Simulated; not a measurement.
# Sn3O: under pressure

This session takes Sn3O and sets out to put it under pressure.

Computed with an electronic-structure code (DFT PBE, scalar-relativistic, plane waves, PAW, unless a step's input says otherwise).

3 further runs of the same task are left out: 3 set aside as unsound or not needed.

## (1) Starting point

The structure is hexagonal, space group P6_322 (No. 182). The conventional cell has a = 5.911 Å, b = 5.911 Å, c = 6.052 Å, α = 90.00°, β = 90.00°, γ = 120.00°. Sn (site symmetry 2) has 2 O at 2.49 Å as nearest neighbours. Around O (site symmetry 32) lie 6 Sn at 2.49 Å.

Structure file:

```
Sn O
1.0
     5.91068    0.00000    0.00000
    -2.95534    5.11880    0.00000
     0.00000    0.00000    6.05177
Sn O
6 2
Direct
  0.33202 0.00000 0.00000
  0.33202 0.33202 0.50000
  0.00000 0.33202 0.00000
  0.66798 0.00000 0.50000
  0.66798 0.66798 0.00000
  0.00000 0.66798 0.50000
  0.33333 0.66667 0.25000
  0.66667 0.33333 0.75000
```

The cell was made up by rule, so the compound may not exist in this form.

This cell was relaxed beforehand with the same method: volume 22.89 Å³/atom, gap on the mesh none (metal).

It is a trial structure (swap of Zr by Sn in Zr3O), so another structure or a mixture of phases may lie lower.

## (2) The cell under 3 GPa

What is minimised here is the enthalpy; the energy can go up as the cell is squeezed.

The input, input.yaml:

```yaml
crystal:
  lattice:
    - [5.9106795192, 0.0, 0.0]
    - [-2.9553397596, 5.1187986173, 0.0]
    - [0.0, 0.0, 6.0517655792]
  atoms:
    - { symbol: Sn, position: [0.3320199648, 0.0, 0.0] }
    - { symbol: Sn, position: [0.3320199648, 0.3320199648, 0.5] }
    - { symbol: Sn, position: [0.0, 0.3320199648, 0.0] }
    - { symbol: Sn, position: [0.6679800352, 0.0, 0.5] }
    - { symbol: Sn, position: [0.6679800352, 0.6679800352, 0.0] }
    - { symbol: Sn, position: [0.0, 0.6679800352, 0.5] }
    - { symbol: O, position: [0.3333333333, 0.6666666667, 0.25] }
    - { symbol: O, position: [0.6666666667, 0.3333333333, 0.75] }
basis:
  ecutwfc: 420
kpoints:
  mp_grid: { grid: [6, 6, 6] }
hamiltonian:
  xc: pbe
scf:
  occupations: { method: fermi_dirac, width: 0.15 }
output:
  forces: true
  stress: true
  eigenvalues: true
relax:
  adjacent_minimum: "off"
  f_tol: 0.001
  max_steps: 60
  cell: { stress_tol: 0.02, p_target: 3.0 }
```

Run with:

```
$ dft run input.yaml --threads 2 --pin off --max-ram 7168MiB --backend cpu --events-out ev --progress --plain --runs-dir out
```

Output:

```text
Warning: RAYON_NUM_THREADS=2 ignored (pool sized by the plan → 2); use --threads N
band count auto-derived: 59 (N_el = 96.0; filled up to band 48; 58 by the electrons, moments and atoms)
Engine: dft, aarch64-unknown-linux-gnu
Pseudopotentials: kind: paw
Pseudopotential: Sn, paw, valence charge 14, recommended cutoff 420 eV (normal), Sn.paw
Pseudopotential: O, paw, valence charge 6, recommended cutoff 420 eV (normal), O.paw
Functional definition: PBE
  parameter kappa = 0.804
  parameter beta = 0.06672455060314922
  exchange = pbe_x(kappa = kappa, mu = beta*pi^2/3)
  correlation = pbe_c(beta = beta)
Crystal: 8 atoms, lattice volume = 183.100 Å³
Basis set: ecut = 420 eV, 3525 PW (Γ), exchange–correlation on 80×80×90 points (8 copies of the dense FFT grid, shifted against one another)
Bands: 59, of which v1, the nominal top of the filled ones, is band 48 counted from 1 (47 counted from 0)
Symmetry: 12 space group operations
Space group: P6322 (ITA 182), of the structure as read, at distance tolerance 5.7e-5 Å
k-points: 28 of 216 (time reversal used)
Non-local potential: Sn, projectors of the file, l = 0: 2, l = 1: 2, l = 2: 2, l = 3: 2
Non-local potential: O, projectors of the file, l = 0: 2, l = 1: 2, l = 2: 1
PAW form: soft (Blöchl's): semilocal exchange-correlation on the pseudo side does not see the compensation charge
PAW one-centre angular grid: Sn, 590 points (default); XC on 64 Gauss nodes
PAW one-centre angular grid: O, 110 points (default); XC on 64 Gauss nodes
Initial density: superposition of atomic densities (neutral atoms: chi_scale 0, normalization atom), corrected by the library's trained network
Initial wavefunctions: pseudopotential atomic-orbital guess
Functional: x = pbe(κ = 0.804, μ = 0.2195149727645171), c = pbe(β = 0.06672455060314922)
SCF iter   1: F=—  HF=-37277.155406 eV  |F-HF|=—  |Δ(HF+E_count)|=         —  Δρ=3.38e-3  dr2=3.79e-2  ethr=1.77e-3  ⟨swp⟩=7.5  Hψ=6616  notcnv=0
preconditioner: auto → Kerker (q_TF=auto, 2.450 Å⁻¹)  [metal: Δε(μ)=0.017 eV  Ē_g=18.331 eV  σ=0.150 eV  W_gap=0.03  n_scr=52 (ndim 8)  ℏωp=26.9 eV  f_vac=0.000  D(μ)=4.33/eV (n_scr^D=20)]
SCF iter   2: F=—  HF=-37277.147875 eV  |F-HF|=—  |Δ(HF+E_count)|=   7.53e-3  Δρ=1.73e-3  dr2=1.34e-2  ethr=3.95e-5  ⟨swp⟩=2.0  Hψ=3098  notcnv=0
SCF iter   3: F=—  HF=-37277.145641 eV  |F-HF|=—  |Δ(HF+E_count)|=   2.23e-3  Δρ=7.91e-4  dr2=1.66e-3  ethr=1.39e-5  ⟨swp⟩=3.0  Hψ=3089  notcnv=0
SCF iter   4: F=—  HF=-37277.144960 eV  |F-HF|=—  |Δ(HF+E_count)|=   6.82e-4  Δρ=3.22e-4  dr2=2.85e-4  ethr=1.73e-6  ⟨swp⟩=2.1  Hψ=3012  notcnv=0
SCF iter   5: F=—  HF=-37277.144862 eV  |F-HF|=—  |Δ(HF+E_count)|=   9.75e-5  Δρ=9.31e-5  dr2=1.22e-5  ethr=2.97e-7  ⟨swp⟩=2.0  Hψ=3008  notcnv=0
SCF iter   6: F=—  HF=-37277.144873 eV  |F-HF|=—  |Δ(HF+E_count)|=   1.07e-5  Δρ=1.62e-5  dr2=6.29e-7  ethr=1.27e-8  ⟨swp⟩=2.0  Hψ=3017  notcnv=0
SCF iter   7: F=-37277.144873 eV  HF=-37277.144873 eV  |F-HF|=1.79e-8  |Δ(HF+E_count)|=   5.42e-8  Δρ=4.77e-6  dr2=5.89e-8  ethr=1.04e-10  ⟨swp⟩=7.5  Hψ=6584  notcnv=0
SCF 1 converged in 7 iterations: F = -37277.144873 eV  dr2 = 5.89e-8
relax step   1: F+E_penalty+E_count = -37277.14487290 eV  Δ(F+E_penalty+E_count) = +0.000e0 eV  max|allowed force component| = 3.602e-4 eV/Å  Δτ_max = 0.0000 Å  P = +0.004 GPa  Ω = 183.100 Å³  (7 SCF iters, dr2 threshold 1.00e-7 eV, accepted)
[... from here on, the SCF cycles and remarks between the steps are left out ...]
relax step   2: F+E_penalty+E_count = -37276.32600369 eV  Δ(F+E_penalty+E_count) = +8.189e-1 eV  max|allowed force component| = 7.289e-1 eV/Å  Δτ_max = 0.1290 Å  P = +10.198 GPa  Ω = 159.131 Å³  energy of the carried Pulay correction = +2.479e-2 eV  (7 SCF iters, dr2 threshold 8.00e-7 eV, rejected (line search))
relax step   3: F+E_penalty+E_count = -37277.11174203 eV  Δ(F+E_penalty+E_count) = +3.313e-2 eV  max|allowed force component| = 1.408e-2 eV/Å  Δτ_max = 0.0213 Å  P = +2.019 GPa  Ω = 176.772 Å³  energy of the carried Pulay correction = +6.214e-3 eV  (12 SCF iters, accepted)
relax step   4: F+E_penalty+E_count = -37277.07058649 eV  Δ(F+E_penalty+E_count) = +4.116e-2 eV  max|allowed force component| = 1.906e-2 eV/Å  Δτ_max = 0.0077 Å  P = +3.043 GPa  Ω = 174.032 Å³  energy of the carried Pulay correction = +8.973e-3 eV  (6 SCF iters, dr2 threshold 8.00e-7 eV, accepted)
relax step   5: F+E_penalty+E_count = -37277.07501789 eV  Δ(F+E_penalty+E_count) = -4.431e-3 eV  max|allowed force component| = 9.507e-3 eV/Å  Δτ_max = 0.0024 Å  P = +2.971 GPa  Ω = 174.270 Å³  energy of the carried Pulay correction = +8.732e-3 eV  (6 SCF iters, dr2 threshold 2.27e-8 eV, accepted)
relax step   6: F+E_penalty+E_count = -37277.07539923 eV  Δ(F+E_penalty+E_count) = -3.813e-4 eV  max|allowed force component| = 1.867e-3 eV/Å  Δτ_max = 0.0015 Å  P = +2.981 GPa  Ω = 174.288 Å³  energy of the carried Pulay correction = +8.714e-3 eV  (6 SCF iters, dr2 threshold 5.65e-9 eV, accepted)
relax step   7: F+E_penalty+E_count = -37277.07548205 eV  Δ(F+E_penalty+E_count) = -8.283e-5 eV  max|allowed force component| = 2.147e-3 eV/Å  Δτ_max = 0.0001 Å  P = +2.979 GPa  Ω = 174.292 Å³  energy of the carried Pulay correction = +8.714e-3 eV  (6 SCF iters, dr2 threshold 2.19e-9 eV, accepted)
relax step   8: F+E_penalty+E_count = -37277.07477514 eV  Δ(F+E_penalty+E_count) = +7.069e-4 eV  max|allowed force component| = 6.176e-5 eV/Å  Δτ_max = 0.0005 Å  P = +3.000 GPa  Ω = 174.251 Å³  energy of the carried Pulay correction = +8.759e-3 eV  (6 SCF iters, dr2 threshold 1.88e-9 eV, accepted)
relax step   9: F+E_penalty+E_count = -37277.06765033 eV  Δ(F+E_penalty+E_count) = +7.125e-3 eV  max|allowed force component| = 3.271e-4 eV/Å  Δτ_max = 0.0000 Å  P = +2.945 GPa  Ω = 174.251 Å³  stress off target by 5.67e-2 GPa  SCF on the basis re-selected at this cell (its energy is not comparable with the rows above)  (6 SCF iters)
relax step  10: F+E_penalty+E_count = -37277.06500836 eV  Δ(F+E_penalty+E_count) = +2.642e-3 eV  max|allowed force component| = 3.349e-5 eV/Å  Δτ_max = 0.0004 Å  P = +3.003 GPa  Ω = 174.100 Å³  energy of the carried Pulay correction = +1.586e-4 eV  (6 SCF iters, dr2 threshold 8.04e-9 eV, accepted)
relax step  11: F+E_penalty+E_count = -37277.06487835 eV  Δ(F+E_penalty+E_count) = +1.300e-4 eV  max|allowed force component| = 3.179e-5 eV/Å  Δτ_max = 0.0000 Å  P = +3.002 GPa  Ω = 174.100 Å³  stress off target by 3.06e-3 GPa  SCF on the basis re-selected at this cell (its energy is not comparable with the rows above)  (9 SCF iters)
basis re-selected at this cell: Δ(F+E_penalty+E_count) = +1.300e-4 eV, ΔP = -0.001 GPa vs the last step (what re-selecting the basis moved, of the pressure what is left beyond the Pulay correction that the steps carried, after the strain that the cell walked since its last selection, with what the two solves' SCF thresholds leave and, on support functions, any second-order correction that the steps lacked; it is no measure of the basis error at this ecutwfc). This SCF's stress stands 3.06e-3 GPa from its target on what of the cell is left free (relax.cell.stress_tol is 2.00e-2 GPa) and its largest allowed force component is 3.18e-5 eV/Å (relax.f_tol is 1.00e-3 eV/Å): within both
SCF converged after 9 iterations
Free energy (F): -37277.064878 eV
Harris-Foulkes:  -37277.064878 eV  (|F-HF|=7.28e-12)
Internal energy: -37276.762257 eV  (E = F + TS)
E sigma→0 (E₀):  -37276.913568 eV
Entropy (-TS):   -0.302622 eV (-37.828 meV/atom)
Fermi energy:    10.976423 eV
--- Per-component energies (eV) ---
  E_band       = -463.765154
  E_kinetic    = 1464.534296
  E_local      = -5579.416516  (includes V_loc(G=0)·N_el)
  E_nonlocal   = -100.035545
  E_hartree    = 3350.275374
  E_xc         = -2446.287470
  E_vxc        = -767.577961  (∫ρ·V_xc dr)
  E_paw        = -25120.720810  (= ΣΔE_a)
  E_vpaw       = -2181.824845  (= ΣTr[D̂ρ^β])
  E_aug_tail   = 0.004669  (compensation charges beyond the density's cutoff)
  E_ewald      = -8845.116256
  E_smearing   = -0.302622  (= −TS)
  E_closure    = 0.000000  (closes the sum)
  Σ components = -37277.064878   (vs F -37277.064878, Δ=0.00e0)
--- Forces (eV/Å), atoms counted from 1 ---
  atom   1  Sn     0.00003179    -0.00000000     0.00000000
  atom   2  Sn     0.00001590     0.00002753     0.00000000
  atom   3  Sn    -0.00001590     0.00002753     0.00000000
  atom   4  Sn    -0.00003179     0.00000000    -0.00000000
  atom   5  Sn    -0.00001590    -0.00002753    -0.00000000
  atom   6  Sn     0.00001590    -0.00002753     0.00000000
  atom   7  O      0.00000000     0.00000000     0.00000000
  atom   8  O      0.00000000    -0.00000000    -0.00000000
  max |Σ_I F_I| component: 3.30e-17 eV/Å
--- Stress (GPa, compression-positive) ---
        3.002050       0.000000      -0.000000
        0.000000       3.002050      -0.000000
       -0.000000      -0.000000       3.003064
  P = ⅓ Tr σ = 3.0024 GPa (30.024 kbar)
--- Band table (eV; the first three rows and the last of 28) ---
  k-point 0: bands = ["-10.8581", "-10.8014", "-10.7035", "-10.6978", "-10.6978", "-10.6902", "-10.6840", "-10.6840", "-10.6448", "-10.6448", "-10.6355", "-10.6355", "-10.6271", "-10.6271", "-10.6260", "-10.6260", "-10.6236", "-10.6229", "-10.6208", "-10.6098", "-10.5926", "-10.5926", "-10.5883", "-10.5883", "-10.5779", "-10.5779", "-10.5658", "-10.5629", "-10.5390", "-10.5390", "-7.6209", "-7.4833", "1.3144", "2.4511", "3.9757", "3.9757", "4.5874", "4.5874", "5.7984", "6.8864", "7.3705", "7.3705", "7.9025", "8.5711", "8.6902", "8.6902", "10.0504", "10.0504", "10.4370", "10.4370", "10.9587", "12.5485", "13.0972", "13.0972", "13.8490", "14.1474", "14.1474", "17.0004", "17.0181"]
[... 3 lines left out ...]
--- Relaxed structure (9 steps of the walk, 8 accepted, 2 SCFs on fresh bases) ---
  F+E_penalty+E_count = -37277.06487835 eV   max|allowed force component| = 3.179e-5 eV/Å   (the final SCF, on the basis selected at the relaxed cell)
  cell:  # Å, volume = 174.0999 Å³
    - [5.809244132882012, 0.0, 2.0046968756988334e-34]
    - [-2.904622066441006, 5.030952995861525, 1.8911822642213914e-34]
    - [2.052548359223745e-34, 3.420913932039575e-34, 5.957012963555805]
  atoms:
    - { symbol: Sn, position: [0.32780673105385916, -3.719876884784137e-19, -7.5872695444012e-35] }
    - { symbol: Sn, position: [0.3278067310538592, 0.32780673105385927, 0.5] }
    - { symbol: Sn, position: [5.551115123125783e-17, 0.32780673105385927, 1.0313879790286503e-34] }
    - { symbol: Sn, position: [0.6721932689461408, -3.7198768847841374e-19, 0.5] }
    - { symbol: Sn, position: [0.672193268946141, 0.6721932689461411, 1.1905093064480967e-34] }
    - { symbol: Sn, position: [1.1102230246251565e-16, 0.6721932689461411, 0.5] }
    - { symbol: O, position: [0.33333333333333337, 0.6666666666666669, 0.25] }
    - { symbol: O, position: [0.6666666666666669, 0.3333333333333334, 0.7499999999999999] }
```

Run time: 2.3 min. Hardware: 2 threads of Arm Neoverse V2, shared host; peak memory 0.56 GiB.

Relaxation path:

| step | energy from step 1 (eV/cell) | largest force component (eV/Å) | pressure (GPa) | volume (Å³) |
| --- | --- | --- | --- | --- |
| 1 | 0.0000 | 0.0004 | 0.00 | 183.10 |
| 2 | 0.8189 | 0.7289 | 10.20 | 159.13 |
| 3 | 0.0331 | 0.0141 | 2.02 | 176.77 |
| 4 | 0.0743 | 0.0191 | 3.04 | 174.03 |
| 5 | 0.0699 | 0.0095 | 2.97 | 174.27 |
| 6 | 0.0695 | 0.0019 | 2.98 | 174.29 |
| 7 | 0.0694 | 0.0021 | 2.98 | 174.29 |
| 8 | 0.0701 | 0.0001 | 3.00 | 174.25 |
| 9 | 0.0772 | 0.0003 | 2.94 | 174.25 |
| 10 | 0.0799 | 0.0000 | 3.00 | 174.10 |
| 11 | 0.0800 | 0.0000 | 3.00 | 174.10 |

Step 1 is the start. Steps 9, 11 each repeat the geometry before them on a plane-wave basis chosen anew, so the energy can jump there without any move. Step 2 was tried and not accepted.

«Before» is this run's own start.

|  | before | after | change |
| --- | --- | --- | --- |
| a (Å) | 5.911 | 5.809 | -1.7 % |
| b (Å) | 5.911 | 5.809 | -1.7 % |
| c (Å) | 6.052 | 5.957 | -1.6 % |
| volume (Å³/atom) | 22.89 | 21.76 | -4.9 % |
| shortest distance (Å) | 2.487 | 2.456 | -1.3 % |
| space group (0.01 Å) | P6_322 | P6_322 | same |

The run keeps the 12 symmetry operations of the start, so it could not have lowered the symmetry.

## (3) Phonons at Γ at 3 GPa

The input, input.yaml:

```yaml
crystal:
  lattice:
    - [5.8092441329, 0.0, 0.0]
    - [-2.9046220664, 5.0309529959, 0.0]
    - [0.0, 0.0, 5.9570129636]
  atoms:
    - { symbol: Sn, position: [0.3278067311, 0.0, 0.0] }
    - { symbol: Sn, position: [0.3278067311, 0.3278067311, 0.5] }
    - { symbol: Sn, position: [0.0, 0.3278067311, 0.0] }
    - { symbol: Sn, position: [0.6721932689, 0.0, 0.5] }
    - { symbol: Sn, position: [0.6721932689, 0.6721932689, 0.0] }
    - { symbol: Sn, position: [0.0, 0.6721932689, 0.5] }
    - { symbol: O, position: [0.3333333333, 0.6666666667, 0.25] }
    - { symbol: O, position: [0.6666666667, 0.3333333333, 0.75] }
basis:
  ecutwfc: 420
kpoints:
  mp_grid: { grid: [6, 6, 6] }
hamiltonian:
  xc: pbe
scf:
  occupations: { method: fermi_dirac, width: 0.15 }
output:
  eigenvalues: true
phonons:
  method: dfpt
  eigenvectors: true
```

Run with:

```
$ dft run input.yaml --threads 2 --pin off --max-ram 7168MiB --backend cpu --events-out ev --progress --plain --runs-dir out
```

Output:

```text
Warning: RAYON_NUM_THREADS=2 ignored (pool sized by the plan → 2); use --threads N
band count auto-derived: 59 (N_el = 96.0; filled up to band 48; 58 by the electrons, moments and atoms)
Engine: dft, aarch64-unknown-linux-gnu
Pseudopotentials: kind: paw
Pseudopotential: Sn, paw, valence charge 14, recommended cutoff 420 eV (normal), Sn.paw
Pseudopotential: O, paw, valence charge 6, recommended cutoff 420 eV (normal), O.paw
Functional definition: PBE
  parameter kappa = 0.804
  parameter beta = 0.06672455060314922
  exchange = pbe_x(kappa = kappa, mu = beta*pi^2/3)
  correlation = pbe_c(beta = beta)
Crystal: 8 atoms, lattice volume = 174.100 Å³
Basis set: ecut = 420 eV, 3403 PW (Γ), exchange–correlation on 80×80×80 points (8 copies of the dense FFT grid, shifted against one another)
Bands: 59, of which v1, the nominal top of the filled ones, is band 48 counted from 1 (47 counted from 0)
Symmetry: 12 space group operations
k-points: 112 of 216 (irreducible under 1 space group operation, time reversal used)
Non-local potential: Sn, projectors of the file, l = 0: 2, l = 1: 2, l = 2: 2, l = 3: 2
Non-local potential: O, projectors of the file, l = 0: 2, l = 1: 2, l = 2: 1
PAW form: soft (Blöchl's): semilocal exchange-correlation on the pseudo side does not see the compensation charge
PAW one-centre angular grid: Sn, 590 points (default); XC on 64 Gauss nodes
PAW one-centre angular grid: O, 110 points (default); XC on 64 Gauss nodes
Initial density: superposition of atomic densities (neutral atoms: chi_scale 0, normalization atom), corrected by the library's trained network
Initial wavefunctions: pseudopotential atomic-orbital guess
Functional: x = pbe(κ = 0.804, μ = 0.2195149727645171), c = pbe(β = 0.06672455060314922)
SCF iter   1: F=—  HF=-37277.074711 eV  |F-HF|=—  |Δ(HF+E_count)|=         —  Δρ=3.10e-3  dr2=3.17e-2  ethr=1.77e-3  ⟨swp⟩=7.5  Hψ=26748  notcnv=0
preconditioner: auto → Kerker (q_TF=auto, 2.471 Å⁻¹)  [metal: Δε(μ)=0.024 eV  Ē_g=18.512 eV  σ=0.150 eV  W_gap=0.04  n_scr=52 (ndim 8)  ℏωp=27.6 eV  f_vac=0.000  D(μ)=4.15/eV (n_scr^D=20)]
SCF iter   2: F=—  HF=-37277.067753 eV  |F-HF|=—  |Δ(HF+E_count)|=   6.96e-3  Δρ=1.71e-3  dr2=1.23e-2  ethr=3.30e-5  ⟨swp⟩=2.0  Hψ=11789  notcnv=0
SCF iter   3: F=—  HF=-37277.065539 eV  |F-HF|=—  |Δ(HF+E_count)|=   2.21e-3  Δρ=7.64e-4  dr2=1.32e-3  ethr=1.28e-5  ⟨swp⟩=3.0  Hψ=12281  notcnv=0
SCF iter   4: F=—  HF=-37277.064935 eV  |F-HF|=—  |Δ(HF+E_count)|=   6.04e-4  Δρ=3.02e-4  dr2=2.12e-4  ethr=1.37e-6  ⟨swp⟩=2.0  Hψ=12042  notcnv=0
SCF iter   5: F=—  HF=-37277.064863 eV  |F-HF|=—  |Δ(HF+E_count)|=   7.27e-5  Δρ=8.79e-5  dr2=1.00e-5  ethr=2.20e-7  ⟨swp⟩=2.0  Hψ=12020  notcnv=0
SCF iter   6: F=—  HF=-37277.064863 eV  |F-HF|=—  |Δ(HF+E_count)|=   2.61e-7  Δρ=1.51e-5  dr2=5.15e-7  ethr=1.05e-8  ⟨swp⟩=2.0  Hψ=12040  notcnv=0
SCF iter   7: F=—  HF=-37277.064878 eV  |F-HF|=—  |Δ(HF+E_count)|=   1.55e-5  Δρ=4.65e-6  dr2=5.31e-8  ethr=5.37e-10  ⟨swp⟩=2.0  Hψ=7945  notcnv=0
SCF iter   8: F=—  HF=-37277.064878 eV  |F-HF|=—  |Δ(HF+E_count)|=   4.54e-9  Δρ=1.40e-6  dr2=2.74e-9  ethr=5.53e-11  ⟨swp⟩=2.0  Hψ=12059  notcnv=0
SCF iter   9: F=—  HF=-37277.064878 eV  |F-HF|=—  |Δ(HF+E_count)|=  2.47e-10  Δρ=2.95e-7  dr2=1.62e-10  ethr=2.85e-12  ⟨swp⟩=2.0  Hψ=11953  notcnv=0
SCF iter  10: F=—  HF=-37277.064878 eV  |F-HF|=—  |Δ(HF+E_count)|=  4.37e-11  Δρ=7.86e-8  dr2=1.20e-11  ethr=1.00e-12  ⟨swp⟩=1.9  Hψ=10107  notcnv=0
SCF iter  11: F=-37277.064878 eV  HF=-37277.064878 eV  |F-HF|=7.28e-12  |Δ(HF+E_count)|=  1.46e-11  Δρ=2.53e-8  dr2=1.92e-12  ethr=1.00e-12  ⟨swp⟩=6.2  Hψ=26460  notcnv=0
SCF 1 converged in 11 iterations: F = -37277.064878 eV  dr2 = 1.92e-12
DFPT response loops at Γ: preconditioner auto → Kerker (q_TF=auto, 2.471 Å⁻¹) (partly filled bands, converged f_vac=0.000); β = 1.00, the filter's whole step (`scf.mixing.beta` (0.50) is not read by the response loops under this deck's `scf.mixing.preconditioner`; to damp them name `kerker` or `kerker_dos`, under which they read `scf.mixing.beta`, and type it under 1.00, their step now; both keys bind the ground state too); Broyden in place of MSR1
```

Wall time 6.9 min (2 threads of Arm Neoverse V2, shared host).

The run hit its time limit, so its numbers aren't used.

[end of part 1 of 3]
